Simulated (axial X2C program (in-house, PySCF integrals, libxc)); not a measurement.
# AcH: the levels of the configuration f0 s1 d(πδ)1

Which Ω levels does AcH have in the configuration f0 s1 d(πδ)1, and how far apart?

Computed with an in-house X2C program for linear molecules on PySCF integrals. Level: two-component X2C, average-of-configuration Hartree–Fock and CI in the open shells.

All values are calculated.

## (1) Input

Contents of task.json:

```json
{"zs": [89, 1], "q": 0, "bas": ["dyall-v3z", "dyall-v3z"], "r0": 2.03, "metal": 0, "shells": [[3, [0, 1, 2, 3], 0], [0, [0], 1], [2, [1, 2], 1]], "fix": 0, "emax": 2.2, "nroots": 6}
```

Keys: zs atomic numbers; q charge; bas basis sets; r0 starting distance in Å; metal index of the metal atom; shells open shells as [l, |m| values, electrons]; fix electron count of the first shell held; emax energy window in eV; nroots roots for each Ω.

On the command line:

```console
$ python soci.py task.json out
```

Two-component X2C with atomic mean-field Coulomb and Gaunt terms, basis Ac dyall-v3z, H dyall-v3z (cores contracted in-house). Orbitals come from Hartree–Fock averaged over the configuration Ac f0 s1 d(πδ)1; CI then distributes these electrons over the f, s, d(πδ) shells of Ac.

## (2) CI at R = 2.233 Å

Output:

```text
average of configuration f0 s1 d(πδ)1
basis functions 210  fitting functions 1036
iter      average energy  largest gradient
   1     -25725.590547812   7.19e+00
   2     -25725.799081591   3.70e-02
   3     -25725.799833654   2.99e-02
   4     -25725.799901072   1.00e-03
   5     -25725.799910516   2.12e-03
   6     -25725.799911834   2.19e-04
   7     -25725.799912513   5.41e-04
   8     -25725.799912708   2.42e-04
   9     -25725.799912849   2.42e-05
  10     -25725.799912963   1.72e-04
  11     -25725.799913053   1.74e-04
  12     -25725.799913105   7.37e-05
  13     -25725.799913123   8.23e-06
converged
CI levels
2*Omega        energy/Eh    cm-1   g(par)  dipole/D  leading shell counts
    0    -25725.84453199        0   0.000   -2.249  {'0 2 0': 0.922, '0 0 2': 0.072}
    2    -25725.81744573     5945   0.109   -3.837  {'0 1 1': 0.997}
    4    -25725.81557726     6355   4.053   -3.864  {'0 1 1': 0.995}
    0    -25725.81374620     6757   0.000   -0.569  {'0 1 1': 0.998}
    6    -25725.81279100     6966   7.994   -3.949  {'0 1 1': 0.995}
    0    -25725.80941747     7707   0.000   -0.732  {'0 1 1': 0.973}
    2    -25725.80883053     7836   2.044   -1.036  {'0 1 1': 0.988}
    4    -25725.80426769     8837   5.909   -1.595  {'0 1 1': 0.995}
    2    -25725.78964594    12046   2.015   -1.693  {'0 1 1': 0.72, '0 0 2': 0.276}
    4    -25725.78306865    13490   3.839   -2.587  {'0 1 1': 0.724, '0 0 2': 0.268}
    4    -25725.76473850    17513   2.595   -3.054  {'0 0 2': 0.883, '0 1 1': 0.106}
```

Dipoles in the output refer to the first atom as origin.

Run time: 0.91 s. Hardware: 1 thread of Intel Xeon 6975P-C (Granite Rapids), shared host; peak memory 0.35 GiB.

Active spinors (ω > 0; filled shells left out):

```
shell    ω  ε (eV)                     character
    f  7/2    5.69                     100% Ac f
    f  5/2    5.70                     100% Ac f
    f  5/2    5.83                      97% Ac f
    f  3/2    5.84                      97% Ac f
    f  3/2    5.87             91% Ac f, 5% Ac d
    f  1/2    5.88             91% Ac f, 5% Ac d
    f  1/2    9.71                      93% Ac f
    s  1/2   -2.51  71% Ac s, 15% Ac d, 12% Ac p
d(πδ)  1/2    0.99            75% Ac d, 24% Ac p
d(πδ)  3/2    1.16                      97% Ac d
d(πδ)  5/2    1.26                     100% Ac d
d(πδ)  3/2    1.28             91% Ac d, 8% Ac p
```

The levels:

```
Ω  energy (cm⁻¹)    g∥  μ (D)               configuration
0              0  0.00  -2.25          92% s2 + 7% d(πδ)2
1           5945  0.11  -3.84              100% s1 d(πδ)1
2           6355  4.05  -3.86              100% s1 d(πδ)1
0           6757  0.00  -0.57              100% s1 d(πδ)1
3           6966  7.99  -3.95              100% s1 d(πδ)1
0           7707  0.00  -0.73               97% s1 d(πδ)1
1           7836  2.04  -1.04               99% s1 d(πδ)1
2           8837  5.91  -1.59              100% s1 d(πδ)1
1          12046  2.02  -1.69  72% s1 d(πδ)1 + 28% d(πδ)2
2          13490  3.84  -2.59  72% s1 d(πδ)1 + 27% d(πδ)2
2          17513  2.59  -3.05  88% d(πδ)2 + 11% s1 d(πδ)1
```

g∥ is the magnitude of 2⟨Lz + ge Sz⟩ for the +Ω component. μ is positive if the H end is positive.

## (3) The same at R = 2.635 Å

```
Ω  energy (cm⁻¹)    g∥  μ (D)               configuration
0              0  0.00  -3.67          91% s2 + 7% d(πδ)2
1           4990  0.13  -5.30              100% s1 d(πδ)1
2           5445  4.07  -5.31              100% s1 d(πδ)1
0           5843  0.00  -2.37              100% s1 d(πδ)1
3           6155  7.99  -5.43              100% s1 d(πδ)1
1           6867  2.07  -2.82               99% s1 d(πδ)1
0           7101  0.00  -2.45               95% s1 d(πδ)1
2           7918  5.88  -3.33              100% s1 d(πδ)1
1          11130  2.01  -3.61  71% s1 d(πδ)1 + 29% d(πδ)2
2          12059  3.84  -4.21  72% s1 d(πδ)1 + 28% d(πδ)2
```

## (4) Curves along the bond

The same input was run at the other distances (logs left out). Energies in cm⁻¹ from the lowest point; levels are followed by energy order within each Ω.

```
R (Å)  (1)Ω=0  (1)Ω=1  (1)Ω=2  (2)Ω=0  (1)Ω=3  (3)Ω=0  (2)Ω=1
2.077     336    6711    7101    7527    7670    8343    8617
2.155       0    6157    6557    6967    7147    7854    8053
2.233      42    5987    6397    6799    7009    7749    7878
2.322     453    6165    6585    6984    7221    8000    8052
2.412    1164    6655    7087    7482    7745    8573    8539
2.512    2218    7475    7917    8313    8600    9480    9356
2.635    3774    8764    9218    9617    9929   10875   10640
```

Constants where the minimum is well bracketed:

```
level of the curve  Te (cm⁻¹)  Re (Å)  ωe (cm⁻¹)
            (1)Ω=0          0   2.183     1381.9
            (1)Ω=1       6011   2.234     1297.5
            (1)Ω=2       6421   2.232     1301.4
            (2)Ω=0       6823   2.233     1305.7
            (1)Ω=3       7031   2.226     1310.3
            (3)Ω=0       7766   2.218     1334.9
            (2)Ω=1       7902   2.235     1298.3
```

## (5) Outcome

| quantity | value |
| --- | --- |
| lowest level of the model | Ω = 0, g∥ = 0.00, 92% s2 + 7% d(πδ)2 |
| next level | Ω = 1, 5945 cm⁻¹ higher |
| lowest curve, Re and ωe | 2.183 Å, 1381.9 cm⁻¹ |

From 2.233 to 2.635 Å the gap from the lowest to the fifth level goes from 6966 to 6155 cm⁻¹. Without dynamic correlation distances can be off by several hundredths of an Å, and the wavenumbers are rough. There is no dynamic correlation: spin–orbit spacings and, for f shells, spacings inside one term are the most reliable numbers, splittings between terms come out too wide, and energies between configurations are not reliable, so the lowest level need not be the ground state of the molecule. At most 6 roots were kept for each Ω > 0 (twice that for Ω = 0) within 2.2 eV of the lowest, so higher up levels can be missing between those listed; levels with Ω > 0 are doubly degenerate and listed once, Ω = 0 levels singly. Some active spinors are only partly of the character that their shell is named for, so the shell names and counts are nominal. States that fill the shells left empty in the average are placed too high.
